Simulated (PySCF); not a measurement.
# C4H9FGe: a tour of settings, part 2 of 2

PySCF 2.14.0. Atoms count from 0. The steps go on from the part before.

## Step 6: Spin-spin couplings: BHandHLYP/pcSseg-1

What the job is given:

```
{"job": {"kind": "j", "xc": "BHandHLYP", "basis": "pcSseg-1"}, "charge": 0, "multiplicity": 1}
F     -1.414520     1.486426     1.021583
C     -0.736088     1.205536    -0.162498
C     -1.120742    -0.183039    -0.649626
C     -0.393923    -1.220596     0.205463
C      1.108428    -0.934914     0.169441
Ge     1.203209     1.042606     0.300123
H     -1.036418     1.986073    -0.865119
H     -0.805556    -0.275132    -1.691773
H     -2.201867    -0.321978    -0.598292
H     -0.757162    -1.135662     1.231734
H     -0.611466    -2.230016    -0.147609
H      1.630913    -1.463181     0.964641
H      1.531865    -1.266271    -0.780219
H      2.128230     1.710556    -0.682177
H      1.470685     1.607583     1.662417
```

Level: BHandHLYP/pcSseg-1 indirect spin-spin coupling, non-relativistic, gas phase.

The program printed:

```text
coarse grid: 55688 points
cycle   1  E = -2334.1827750121  dE =  3.125e-02  |g| = 8.314e-01  |ddm| = 3.408e+00
cycle   2  E = -2334.1894123447  dE = -6.637e-03  |g| = 7.768e-01  |ddm| = 8.083e-01
cycle   3  E = -2334.2574861852  dE = -6.807e-02  |g| = 7.935e-02  |ddm| = 4.600e-01
cycle   4  E = -2334.2583358096  dE = -8.496e-04  |g| = 3.565e-02  |ddm| = 5.542e-02
cycle   5  E = -2334.2585014631  dE = -1.657e-04  |g| = 5.266e-03  |ddm| = 2.317e-02
cycle   6  E = -2334.2585062162  dE = -4.753e-06  |g| = 1.062e-03  |ddm| = 5.085e-03
final grid: 117824 points
cycle   7  E = -2334.2584551739  dE = -7.820e-08  |g| = 9.561e-04  |ddm| = 1.720e-03
cycle   8  E = -2334.2584551738  dE =  4.547e-11  |g| = 9.684e-04  |ddm| = 1.416e-03
cycle   9  E = -2334.2584553979  dE = -2.241e-07  |g| = 6.082e-05  |ddm| = 7.153e-04
cycle  10  E = -2334.2584553985  dE = -5.862e-10  |g| = 1.541e-05  |ddm| = 3.891e-05
converged SCF energy = -2334.2584553985

Indirect spin-spin couplings (Hz)
  i      j    bonds     total        FC       PSO       DSO        SD
  0 F    1 C    1   -153.857  -216.014    37.414     1.184    23.560
  0 F    2 C    2     23.632    22.592    -0.342     0.145     1.237
  0 F    3 C    3     -1.131    -0.779    -0.328     0.098    -0.122
  0 F    4 C    3      0.084     0.436    -0.093    -0.179    -0.080
  0 F    6 H    2     53.351    45.807    11.034    -0.235    -3.255
  0 F    7 H    3     39.648    40.976     0.590    -1.652    -0.266
  0 F    8 H    3     18.496    16.954     1.516     0.517    -0.491
  0 F    9 H    4      0.710     0.230    -0.760     1.404    -0.163
  0 F   10 H    4      0.300     0.357     1.210    -1.112    -0.154
  0 F   11 H    4      0.204     0.569     0.809    -0.982    -0.192
  0 F   12 H    4     -0.807    -0.353     1.303    -1.620    -0.138
  0 F   13 H    3     20.534    22.720     0.782    -2.869    -0.098
  0 F   14 H    3     13.603    13.199     0.002     0.629    -0.227
  1 C    2 C    1     52.908    53.810    -1.256     0.354         -
  1 C    3 C    2     -0.842    -0.738    -0.207     0.103         -
  1 C    4 C    2      5.316     5.415    -0.134     0.035         -
  1 C    6 H    1    173.644   172.322    -0.193     1.515         -
  1 C    7 H    2      1.458     1.273    -0.121     0.305         -
  1 C    8 H    2     -6.282    -6.371    -0.080     0.169         -
  1 C    9 H    3      2.209     2.108    -0.160     0.262         -
  1 C   10 H    3      7.805     7.828     0.271    -0.293         -
  1 C   11 H    3      3.024     3.256     0.164    -0.396         -
  1 C   12 H    3     -0.537    -0.441     0.054    -0.150         -
  1 C   13 H    2     10.385    10.976    -0.037    -0.554         -
  1 C   14 H    2      1.202     1.708     0.008    -0.515         -
  2 C    3 C    1     51.608    51.769    -0.437     0.276         -
  2 C    4 C    2     -0.762    -0.593    -0.250     0.081         -
  2 C    6 H    2     -1.334    -1.284    -0.114     0.064         -
  2 C    7 H    1    150.705   148.486     1.097     1.122         -
  2 C    8 H    1    154.907   152.938     0.905     1.064         -
  2 C    9 H    2     -5.066    -5.163    -0.010     0.106         -
  2 C   10 H    2     -2.739    -2.786     0.050    -0.004         -
  2 C   11 H    3      8.741     8.793     0.309    -0.361         -
  2 C   12 H    3      0.872     0.796    -0.022     0.098         -
  2 C   13 H    3      1.502     1.878     0.110    -0.486         -
  2 C   14 H    3      0.709     1.198     0.202    -0.690         -
  3 C    4 C    1     49.605    49.738    -0.427     0.295         -
  3 C    6 H    3      8.128     8.181     0.326    -0.378         -
  3 C    7 H    2     -4.840    -4.923     0.037     0.046         -
  3 C    8 H    2     -1.819    -1.879     0.060    -0.000         -
  3 C    9 H    1    155.461   153.388     0.965     1.108         -
  3 C   10 H    1    153.429   151.424     1.022     0.984         -
  3 C   11 H    2     -3.522    -3.661     0.113     0.027         -
  3 C   12 H    2     -4.439    -4.564     0.064     0.061         -
  3 C   13 H    3      2.805     3.325     0.214    -0.735         -
  3 C   14 H    3     -0.111     0.239     0.103    -0.452         -
  4 C    6 H    3      2.626     2.823     0.233    -0.430         -
  4 C    7 H    3      2.652     2.472    -0.035     0.216         -
  4 C    8 H    3      8.491     8.495     0.334    -0.338         -
  4 C    9 H    2     -3.773    -3.958     0.043     0.142         -
  4 C   10 H    2     -4.029    -4.184     0.124     0.030         -
  4 C   11 H    1    155.716   153.244     1.299     1.172         -
  4 C   12 H    1    152.655   150.052     1.381     1.222         -
  4 C   13 H    2      5.715     6.353     0.063    -0.701         -
  4 C   14 H    2      6.659     7.318     0.069    -0.728         -
  6 H    7 H    3      3.189     2.690    -0.155     0.654         -
  6 H    8 H    3      1.840     1.629     0.511    -0.301         -
  6 H    9 H    4     -0.820    -0.587     1.488    -1.721         -
  6 H   10 H    4      0.525     0.717     1.516    -1.708         -
  6 H   11 H    4     -1.196    -0.373     1.447    -2.270         -
  6 H   12 H    4     -0.312     0.115     0.796    -1.223         -
  6 H   13 H    3     -0.390    -0.116    -0.000    -0.274         -
  6 H   14 H    3     -1.139     0.277     0.972    -2.388         -
  7 H    8 H    2    -15.051   -15.337     2.043    -1.757         -
  7 H    9 H    3     13.015    13.157     2.276    -2.417         -
  7 H   10 H    3      3.901     3.710     0.210    -0.018         -
  7 H   11 H    4     -0.342    -0.181     1.387    -1.548         -
  7 H   12 H    4      0.280    -0.284    -0.968     1.532         -
  7 H   13 H    4     -0.222     0.209    -0.031    -0.400         -
  7 H   14 H    4     -1.654     0.373     1.209    -3.235         -
  8 H    9 H    3      3.433     3.183     0.035     0.215         -
  8 H   10 H    3      1.599     1.491     0.293    -0.185         -
  8 H   11 H    4      1.160     1.338     1.502    -1.680         -
  8 H   12 H    4     -0.497    -0.411     1.284    -1.370         -
  8 H   13 H    4     -1.463    -0.428     1.159    -2.194         -
  8 H   14 H    4      1.423     2.414     1.122    -2.113         -
  9 H   10 H    2    -14.312   -14.591     2.041    -1.762         -
  9 H   11 H    3      5.264     4.798    -0.094     0.561         -
  9 H   12 H    3     12.639    12.720     2.219    -2.300         -
  9 H   13 H    4     -2.201    -0.045     1.181    -3.337         -
  9 H   14 H    4     -0.368    -0.074    -0.157    -0.136         -
 10 H   11 H    3      1.420     1.260     0.663    -0.503         -
 10 H   12 H    3      6.028     5.688    -0.005     0.346         -
 10 H   13 H    4      0.993     2.071     1.062    -2.139         -
 10 H   14 H    4     -0.956     0.028     1.149    -2.132         -
 11 H   12 H    2    -15.091   -15.898     2.263    -1.456         -
 11 H   13 H    3     -0.497     1.189     0.975    -2.661         -
 11 H   14 H    3      1.251     1.664     0.045    -0.458         -
 12 H   13 H    3      2.761     2.987    -0.119    -0.106         -
 12 H   14 H    3      3.321     5.757     1.356    -3.791         -
 13 H   14 H    2     10.375    13.710     1.076    -4.411         -
```

It took 34 s on 1 thread of Intel Xeon Platinum 8488C, shared host; peak memory 0.89 GiB.

This basis has no tight s functions, so the Fermi-contact terms are rough.

A choice of the couplings up to four bonds, sorted by the number of bonds; isotopes 13C, 19F, 1H:

```tsv
pair	bonds	J (Hz)	Fermi contact (Hz)	dihedral (°)
C1–H6	1	173.6	172.3	–
C4–H11	1	155.7	153.2	–
C3–H9	1	155.5	153.4	–
C2–H8	1	154.9	152.9	–
F0–C1	1	-153.9	-216.0	–
C3–H10	1	153.4	151.4	–
C4–H12	1	152.7	150.1	–
C2–H7	1	150.7	148.5	–
C1–C2	1	52.9	53.8	–
F0–H6	2	53.4	45.8	–
F0–C2	2	23.6	22.6	–
H11–H12	2	-15.1	-15.9	–
H7–H8	2	-15.1	-15.3	–
H9–H10	2	-14.3	-14.6	–
C1–H13	2	10.4	11.0	–
H13–H14	2	10.4	13.7	–
C4–H14	2	6.7	7.3	–
C1–H8	2	-6.3	-6.4	–
F0–H7	3	39.6	41.0	165
F0–H13	3	20.5	22.7	-138
F0–H8	3	18.5	17.0	46
F0–H14	3	13.6	13.2	-15
H7–H9	3	13.0	13.2	-178
H9–H12	3	12.6	12.7	165
C2–H11	3	8.7	8.8	164
C4–H8	3	8.5	8.5	-177
C3–H6	3	8.1	8.2	167
H9–H13	4	-2.2	0.0	–
H7–H14	4	-1.7	0.4	–
H8–H13	4	-1.5	-0.4	–
H8–H14	4	1.4	2.4	–
H6–H11	4	-1.2	-0.4	–
H8–H11	4	1.2	1.3	–
```

The spin-dipole term was solved for some atoms only; pairs without it lack that part.

The response was solved for the nuclei of C, F, H alone, so couplings that need other nuclei can be missing.

Quadrupole couplings from the field gradients of the same density:

```tsv
atom	isotope	eQq/h (MHz)	η
Ge5	73Ge	-26.4	0.33
```

Shifts (PBE0/pcSseg-1, unscaled) and these couplings together give the proton spectrum at 500 MHz below.

1H NMR δ 5.51 (ddq, J = 53.4, 3.2, 1.4 Hz, 1H), 4.31 (m, 1H), 4.12 (m, 1H), 2.49 (m, 1H), 2.11 (m, 1H), 1.79 (m, 1H), 1.47 (d of d of quint, J = 15.1, 5.3, 1.3 Hz, 1H), 1.01 (m, 1H), 0.78 (m, 1H).

## Step 7: Comparing the runs: electronic excitations

Excitations and ground-state properties, with basis size and wall time:

```tsv
run	lowest singlet (eV)	brightest (eV)	f	gap (eV)	α (Å³)	μ (D)	functions	time
PBE0/def2-SVPD	7.12	8.05	0.111	8.22	11.27	1.92	213	50 s
HCTH407/6-311G**	6.55	6.55	0.066	6.22	10.77	1.71	188	28 s
```

## Step 8: What came out

What follows sums up all 2 parts.

```
                                                                  quantity                                                     value
                                    13C shifts against TMS (PBE0/pcSseg-1)                                94.4, 41.8, 28.4, 12.2 ppm
                                     1H shifts against TMS (PBE0/pcSseg-1)  5.51, 4.31, 4.12, 2.49, 2.11, 1.79, 1.47, 1.01, 0.78 ppm
                                  19F shifts against CFCl3 (PBE0/pcSseg-1)                                                -234.2 ppm
                                 73Ge shifts against GeMe4 (PBE0/pcSseg-1)                                                  -125 ppm
potential on the surface of density 0.002 e/bohr³, 1st and 99th percentile                                        -1.15 V and 0.94 V
                                           lowest singlet (PBE0/def2-SVPD)                               7.12 eV (174 nm), f = 0.005
                                  brightest single state of those computed                               state 6, 8.05 eV, f = 0.111
                                                            lowest triplet                                                   6.50 eV
                        largest coupling of the table (BHandHLYP/pcSseg-1)                                   1J(C,H) C1–H6, 173.6 Hz
                                               range of the lowest singlet                                           6.55 to 7.12 eV
                                             property runs in this session           5, of which 1 failed and 0 gave unsound results
```

In words: Single values in the summary come from the first sound run of each kind (PBE0/pcSseg-1; PBE0/def2-SVPD; BHandHLYP/pcSseg-1), which need not be the best level. The most deshielded carbon is C1 (sp3 CH bonded to F and Ge), at 94.4 ppm: pulled downfield by the heteroatom. The most deshielded hydrogen is H6 (hydrogen on an sp3 CH bonded to F and Ge), at 5.51 ppm: its carbon carries F, which withdraws density. At PBE0/pcSseg-1: The widest tensor belongs to Ge5: span 236 ppm, with a paramagnetic part of -1299 ppm. The first singlet state (HOMO→LUMO 0.74, HOMO→LUMO+1 0.22) lies at 7.12 eV and is weak; of the 6 states computed, the strongest absorption comes from state 6 at 8.05 eV (the last computed, so partners may be missing). The lowest triplet lies 0.62 eV below the lowest singlet (triplets in Tamm-Dancoff, singlets in full TDDFT). At PBE0/def2-SVPD, states above −ε(HOMO) (7.72 eV) lie where TDDFT describes them poorly and they hang on the basis; the brightest is among them. Of the pairs tabulated at BHandHLYP/pcSseg-1, C1–H6 couples most strongly (173.6 Hz; Fermi contact 172.3 Hz). Couplings across rotatable bonds belong to this one conformer; where others are populated, the observed values are averages. The lowest singlet runs from 6.55 eV (HCTH407/6-311G**) to 7.12 eV (PBE0/def2-SVPD), while the orbital gap spans 6.22 to 8.22 eV. Some runs use the Tamm-Dancoff approximation and others full TDDFT, which shifts states apart from functional and basis. The lowest state need not be the same one in every run. The runs solved for a few states only, so the brightest column depends on that window. Spin-orbit coupling is left out, which matters for shieldings and couplings at and beside the heavy atoms. Couplings from bases without tight functions are rough.
